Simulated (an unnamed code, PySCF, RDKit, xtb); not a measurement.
# Solving [SnH2ClO2]−, step by step, part 2 of 2

Given the formula [SnH2ClO2]− (charge -1) and nothing else, which arrangement of the atoms is the most stable in the gas at 298.15 K, and what are its properties?

xtb, the unnamed code and PySCF; isolated molecules.

### 13 Density, orbitals and dipole (PBE0/def2-TZVPD)

File input.yaml:

```yaml
crystal:
  periodic: [false, false, false]
  atoms:
    - symbol: Cl
      position_ang: [-1.249615, -0.848616, 1.468832]
    - symbol: O
      position_ang: [-3.661321, 0.947867, 0.124121]
    - symbol: O
      position_ang: [-1.514560, 2.697393, 1.314004]
    - symbol: Sn
      position_ang: [-1.602437, 1.187893, -0.104244]
    - symbol: H
      position_ang: [-3.780118, 0.152180, 0.660695]
    - symbol: H
      position_ang: [-2.315433, 2.602744, 1.848951]
basis:
  gaussian: {orbitals: def2-TZVPD}
total_charge: -1
hamiltonian: {xc: pbe0}
output: {forces: true, orbitals: {seedname: orbitals}}
```

Command:

```bash
$ dft run input.yaml --threads 2 --pin off --max-ram 4350MiB --events-out events.jsonl --progress --plain --runs-dir runs
```

The log of the run, cut to the lines that bear on the results:

```text
Warning: RAYON_NUM_THREADS=2 ignored (pool sized by the plan → 2); use --threads N
Functional definition: PBE0
  name "PBE0"
[...]
1266 factors; their error is unknown
[...]
mean field -22479.78462183 eV, -826.1168475070 hartree, gradient 6.7e-5 eV, S^2 0.000000; 0 other end points of the search recorded, 0 dependent functions left out
[...]
reference -22479.78466106 eV, -826.1168489488 hartree; 29, 29 occupied and 171, 171 virtual orbitals, 1266 factors
Total energy: -22479.78466106 eV, -826.1168489488 hartree
Atom 0 at    -1.249615    -0.848616     1.468832 Å, force    -0.008466     0.177181    -0.157384 eV/Å
Atom 1 at    -3.661321     0.947867     0.124121 Å, force     0.430652    -0.132345     0.028613 eV/Å
Atom 2 at    -1.514560     2.697393     1.314004 Å, force    -0.187835    -0.381000    -0.234175 eV/Å
Atom 3 at    -1.602437     1.187893    -0.104244 Å, force    -0.509451     0.126375     0.658638 eV/Å
Atom 4 at    -3.780118     0.152180     0.660695 Å, force     0.066869     0.202256    -0.137018 eV/Å
Atom 5 at    -2.315433     2.602744     1.848951 Å, force     0.208231     0.007532    -0.158674 eV/Å
Dipole moment:     0.046368     0.097352    -0.448887 e Å
```

Wall time 6.9 s (2 threads of Arm Neoverse V1, shared host); peak memory 0.53 GiB.

### 14 Frequencies after a tight-binding relaxation (GFN2-xTB)

File start.xyz:

```xyz
6
c969a
Cl    -1.249615    -0.848616     1.468832
O     -3.661321     0.947867     0.124121
O     -1.514560     2.697393     1.314004
Sn    -1.602437     1.187893    -0.104244
H     -3.780118     0.152180     0.660695
H     -2.315433     2.602744     1.848951
```

Command:

```bash
$ xtb start.xyz --gfn 2 --ohess tight --chrg -1
```

The log of the run, cut to the lines that bear on the results:

```text
* xtb version 6.7.1
[...]
          :  # basis functions                  30          :
[...]
          :  # electrons                        26          :
[...]
          :  Hamiltonian                  GFN2-xTB          :
[...]
          :  net charge                         -1          :
          :  unpaired electrons                  0          :
[...]
   *** convergence criteria satisfied after 15 iterations ***
[...]
   *** GEOMETRY OPTIMIZATION CONVERGED AFTER 13 ITERATIONS ***
[...]
   *** convergence criteria satisfied after 3 iterations ***
[...]
         ::                     SUMMARY                     ::
         :::::::::::::::::::::::::::::::::::::::::::::::::::::
         :: total energy             -16.164542260256 Eh    ::
         :: gradient norm              0.000258921430 Eh/a0 ::
         :: HOMO-LUMO gap              6.099368852910 eV    ::
         ::.................................................::
         :: SCC energy               -16.200588801912 Eh    ::
         :: -> isotropic ES            0.194898327619 Eh    ::
         :: -> anisotropic ES         -0.002683810122 Eh    ::
         :: -> anisotropic XC         -0.003275822398 Eh    ::
         :: -> dispersion             -0.004041068050 Eh    ::
         :: repulsion energy           0.036046541655 Eh    ::
         :: add. restraining           0.000000000000 Eh    ::
         :: total charge              -1.000000000000 e     ::
         :::::::::::::::::::::::::::::::::::::::::::::::::::::
[...]
        13        2.0000           -0.2136226              -5.8130 (HOMO)
        14                          0.0105253               0.2864 (LUMO)
[...]
     #   Z          covCN         q      C6AA      α(0)
     1  17          0.763    -0.586   118.711    16.666
     2   8          1.526    -0.671    27.027     7.012
     3   8          1.531    -0.664    26.840     6.988
     4  50          2.213     0.449   421.957    43.302
     5   1          0.808     0.234     0.956     1.535
     6   1          0.808     0.237     0.945     1.526
[...]
          | TOTAL ENERGY              -16.164542260255 Eh   |
          | TOTAL ENTHALPY            -16.132491741846 Eh   |
          | TOTAL FREE ENERGY         -16.174673809956 Eh   |
          | GRADIENT NORM               0.000258987626 Eh/α |
[...]
```

### 15 Electronic excitations (TD-CAM-B3LYP/def2-SVPD)

An in-house driver calls PySCF's response routines at TD-CAM-B3LYP/def2-SVPD; it has no typed input.

The log of the run:

```text
coarse grid: 29648 points
cycle   1  E = -824.6628726939  dE = -2.218e+01  |g| = 2.482e+00  |ddm| = 1.053e+01
cycle   2  E = -823.6330948223  dE =  1.030e+00  |g| = 2.797e+00  |ddm| = 1.818e+01
cycle   3  E = -825.9461075870  dE = -2.313e+00  |g| = 6.030e-01  |ddm| = 1.587e+01
cycle   4  E = -826.0223159633  dE = -7.621e-02  |g| = 3.493e-01  |ddm| = 8.217e-01
cycle   5  E = -826.0458316652  dE = -2.352e-02  |g| = 7.569e-02  |ddm| = 4.113e-01
cycle   6  E = -826.0473927405  dE = -1.561e-03  |g| = 1.614e-02  |ddm| = 1.159e-01
cycle   7  E = -826.0474672456  dE = -7.451e-05  |g| = 5.349e-03  |ddm| = 3.552e-02
cycle   8  E = -826.0474779545  dE = -1.071e-05  |g| = 2.545e-03  |ddm| = 1.187e-02
cycle   9  E = -826.0474794185  dE = -1.464e-06  |g| = 1.443e-03  |ddm| = 4.597e-03
final grid: 58952 points
cycle  10  E = -826.0475123608  dE =  5.068e-07  |g| = 2.364e-03  |ddm| = 3.202e-03
cycle  11  E = -826.0475105628  dE =  1.798e-06  |g| = 3.893e-03  |ddm| = 4.308e-03
cycle  12  E = -826.0475134290  dE = -2.866e-06  |g| = 8.262e-05  |ddm| = 2.664e-03
cycle  13  E = -826.0475134312  dE = -2.140e-09  |g| = 1.943e-05  |ddm| = 1.437e-04
cycle  14  E = -826.0475134315  dE = -3.372e-10  |g| = 7.991e-06  |ddm| = 9.774e-05
converged SCF energy = -826.0475134315

Static polarisability (au): isotropic 83.296, principal 76.862 78.293 94.732

Singlet excitations
state   eV       nm        f      main configurations
  1   5.1424    241.1   0.25058   H->L 0.87, H->L+1 0.08
  2   5.5500    223.4   0.21966   H->L+2 0.88
  3   5.6950    217.7   0.15326   H->L+1 0.49, H->L+3 0.37
  4   5.9020    210.1   0.17176   H->L+3 0.55, H->L+1 0.31
  5   6.2778    197.5   0.02760   H-1->L 0.46, H-2->L 0.22, H-1->L+1 0.11
  6   6.3718    194.6   0.03020   H-2->L 0.39, H-1->L 0.22, H-2->L+1 0.14
  7   6.4842    191.2   0.03144   H-3->L 0.38, H-1->L+2 0.20
  8   6.5783    188.5   0.10852   H-3->L+2 0.23, H-1->L+1 0.20, H-1->L+3 0.18

Triplet excitations (Tamm-Dancoff, eV): 4.0632 4.5164 5.2078
```

The roots found:

| excited state | energy (eV) | strength |
| --- | --- | --- |
| 1 | 5.142 | 0.2506 |
| 2 | 5.550 | 0.2197 |
| 3 | 5.695 | 0.1533 |
| 4 | 5.902 | 0.1718 |
| 5 | 6.278 | 0.0276 |
| 6 | 6.372 | 0.0302 |
| 7 | 6.484 | 0.0314 |
| 8 | 6.578 | 0.1085 |

### 16 One electron fewer at the same geometry (PBE0/def2-TZVPD)

Changes to input.yaml since step 13:

```diff
@@ -17,4 +17,3 @@
   gaussian: {orbitals: def2-TZVPD}
-total_charge: -1
-hamiltonian: {xc: pbe0}
-output: {forces: true, orbitals: {seedname: orbitals}}
+magnetization: {spin_polarized: true, initial_magnetization: 1}
+hamiltonian: {xc: {name: PBE0}}
```

Command:

```bash
$ dft run input.yaml --threads 2 --pin off --max-ram 4350MiB --events-out events.jsonl --progress --plain --runs-dir runs
```

The log of the run:

```text
Warning: RAYON_NUM_THREADS=2 ignored (pool sized by the plan → 2); use --threads N
[... 2 set-up lines as earlier in the session ...]
  parameter a = 0.25
  parameter kappa = 0.804
  parameter beta = 0.06672455060314922
  exchange = (1 - a)*pbe_x(kappa = kappa, mu = beta*pi^2/3) + a*exact_x
  correlation = pbe_c(beta = beta)
1266 factors; their error is unknown
mean field evaluation 1: about -22463.1370 eV, gradient 5.9e1 eV
mean field evaluation 2: about -22351.6046 eV, gradient 1.6e2 eV
mean field evaluation 4: about -22474.7197 eV, gradient 1.3e1 eV
mean field evaluation 8: about -22475.5847 eV, gradient 6.1e-1 eV
mean field evaluation 16: about -22475.6955 eV, gradient 5.8e-3 eV
mean field evaluation 32: about -22474.7017 eV, gradient 8.9e0 eV
mean field -22475.69549834 eV, -825.9665749904 hartree, gradient 3.0e-5 eV, S^2 0.759901; 4 other end points of the search recorded, 0 dependent functions left out
reference -22475.69554930 eV, -825.9665768630 hartree; 29, 28 occupied and 171, 172 virtual orbitals, 1266 factors
Total energy: -22475.69554930 eV, -825.9665768630 hartree
```

Wall time 14 s (2 threads of Arm Neoverse V1, shared host); peak memory 0.68 GiB.

Difference from the parent: 4.09 eV.

### 17 The triplet at the same geometry (PBE0/def2-TZVPD)

File input.yaml:

```yaml
crystal:
  periodic: [false, false, false]
  atoms:
    - {symbol: Cl, position_ang: [-1.249615, -0.848616, 1.468832]}
    - {symbol: O, position_ang: [-3.661321, 0.947867, 0.124121]}
    - {symbol: O, position_ang: [-1.514560, 2.697393, 1.314004]}
    - {symbol: Sn, position_ang: [-1.602437, 1.187893, -0.104244]}
    - {symbol: H, position_ang: [-3.780118, 0.152180, 0.660695]}
    - {symbol: H, position_ang: [-2.315433, 2.602744, 1.848951]}
basis:
  gaussian:
    orbitals: def2-TZVPD
total_charge: -1
magnetization:
  spin_polarized: true
  initial_magnetization: 2
hamiltonian:
  xc: {name: PBE0}
```

Command:

```bash
$ dft run input.yaml --threads 2 --pin off --max-ram 4350MiB --events-out events.jsonl --progress --plain --runs-dir runs
```

The log of the run, cut to the lines that bear on the results:

```text
Warning: RAYON_NUM_THREADS=2 ignored (pool sized by the plan → 2); use --threads N
[... 7 set-up lines as earlier in the session ...]
1266 factors; their error is unknown
mean field evaluation 1: about -22472.0257 eV, gradient 3.1e1 eV
mean field evaluation 2: about -22450.2332 eV, gradient 7.9e1 eV
mean field evaluation 4: about -22475.6564 eV, gradient 6.2e0 eV
mean field evaluation 8: about -22475.8172 eV, gradient 1.7e-1 eV
mean field evaluation 16: about -22475.9277 eV, gradient 1.6e-2 eV
mean field evaluation 32: about -22475.9277 eV, gradient 3.1e-5 eV
mean field -22475.92771647 eV, -825.9751088492 hartree, gradient 1.0e-5 eV, S^2 2.005330; 6 other end points of the search recorded, 0 dependent functions left out
reference -22475.92775560 eV, -825.9751102871 hartree; 30, 28 occupied and 170, 172 virtual orbitals, 1266 factors
Total energy: -22475.92775560 eV, -825.9751102871 hartree
```

It took 20 s on 2 threads of Arm Neoverse V1, shared host; peak memory 0.74 GiB.

It lies 3.86 eV above the singlet.

### 18 Stability of the closed-shell solution (PBE0/def2-SVP)

File geometry.xyz:

```xyz
6

Cl    -1.249615    -0.848616     1.468832
O     -3.661321     0.947867     0.124121
O     -1.514560     2.697393     1.314004
Sn    -1.602437     1.187893    -0.104244
H     -3.780118     0.152180     0.660695
H     -2.315433     2.602744     1.848951
```

File run.py:

```python
# [OH][Sn-]([OH])[Cl]
from pyscf import gto, dft

mol = gto.M(
    atom='geometry.xyz',
    spin=0,
    verbose=3,
    max_memory=3100,
    basis='def2-svp',
    charge=-1,
    ecp={'Sn': 'def2-svp'},
)

mf = dft.RKS(mol)
mf.xc = 'pbe0'
mf = mf.density_fit(auxbasis='def2-universal-jkfit')
mf.max_cycle = 100
mf.grids.level = 3
mf.kernel()
if not mf.converged:
    mf = mf.newton().run(mf.mo_coeff, mf.mo_occ)

e_tot = mf.e_tot
print('Final energy', e_tot)
mo_i, mo_e, stable_i, stable_e = mf.stability(internal=True, external=True, return_status=True)
print('stable: internal', stable_i, 'external', stable_e)
```

Command:

```bash
$ OMP_NUM_THREADS=2 python run.py
```

The log of the run:

```text
converged SCF energy = -825.73291616589
Final energy -825.7329161658902
<class 'pyscf.df.df_jk.DFRKS'> wavefunction is stable in the internal stability analysis
<class 'pyscf.df.df_jk.DFRKS'> wavefunction is stable in the real -> complex stability analysis
<class 'pyscf.df.df_jk.DFRKS'> wavefunction is stable in the RHF/RKS -> UHF/UKS stability analysis
stable: internal True external True
```

### 19 What came out

The summary covers parts 1 to 2.

| quantity | value |
| --- | --- |
| lowest structure found | [OH][Sn-]([OH])[Cl], singlet, C1 |
| next finalist | [O-][Sn@H]([OH])[Cl], singlet, 44.8 kcal/mol higher in G |
| share at equilibrium, among the finalists | 100.0 % |
| funnel | 19 starts, 11 minima at GFN2-xTB, 8 screening runs, 3 relaxed, 3 ranked |
| harmonic wavenumbers, lowest and highest (r2SCAN-D4/def2-SVPD) | 98 and 3818 cm⁻¹ |
| rotational constants, same geometry | 0.1301, 0.06489, 0.05989 cm⁻¹ |
| HOMO energy (PBE0/def2-TZVPD) | -2.24 eV |
| LUMO energy (PBE0/def2-TZVPD) | 3.47 eV |
| HOMO–LUMO gap (to an unbound level, set by the basis) (PBE0/def2-TZVPD) | 5.70 eV |
| lowest excitation (TD-CAM-B3LYP/def2-SVPD) | 5.14 eV (f = 0.251) |
| lowest triplet excitation, same level, Tamm-Dancoff | 4.06 eV |
| vertical detachment energy | 4.09 eV |
| vertical triplet less singlet | +3.86 eV |

**Reading.** The lowest structure found is `[OH][Sn-]([OH])[Cl]`. The margin of 44.8 kcal/mol over the next finalist is beyond the usual error of the last level; it says nothing of structures that weren't ranked. r2SCAN-D4/def2-SVPD, r2SCAN-D4/def2-SVPD, relaxed, HF/def2-SVPD and MP2/def2-SVPD already put its bonding pattern lowest among the structures in one piece. Spin-orbit coupling, which matters for elements this heavy, is left out. In an anion, excitations above the detachment energy lie in the continuum and hang on the basis, so they needn't be bound states. Lowest found is not proven lowest: the search is finite, and each finalist counts with one conformer. Patterns outside the rules of the enumeration were met only by chance.
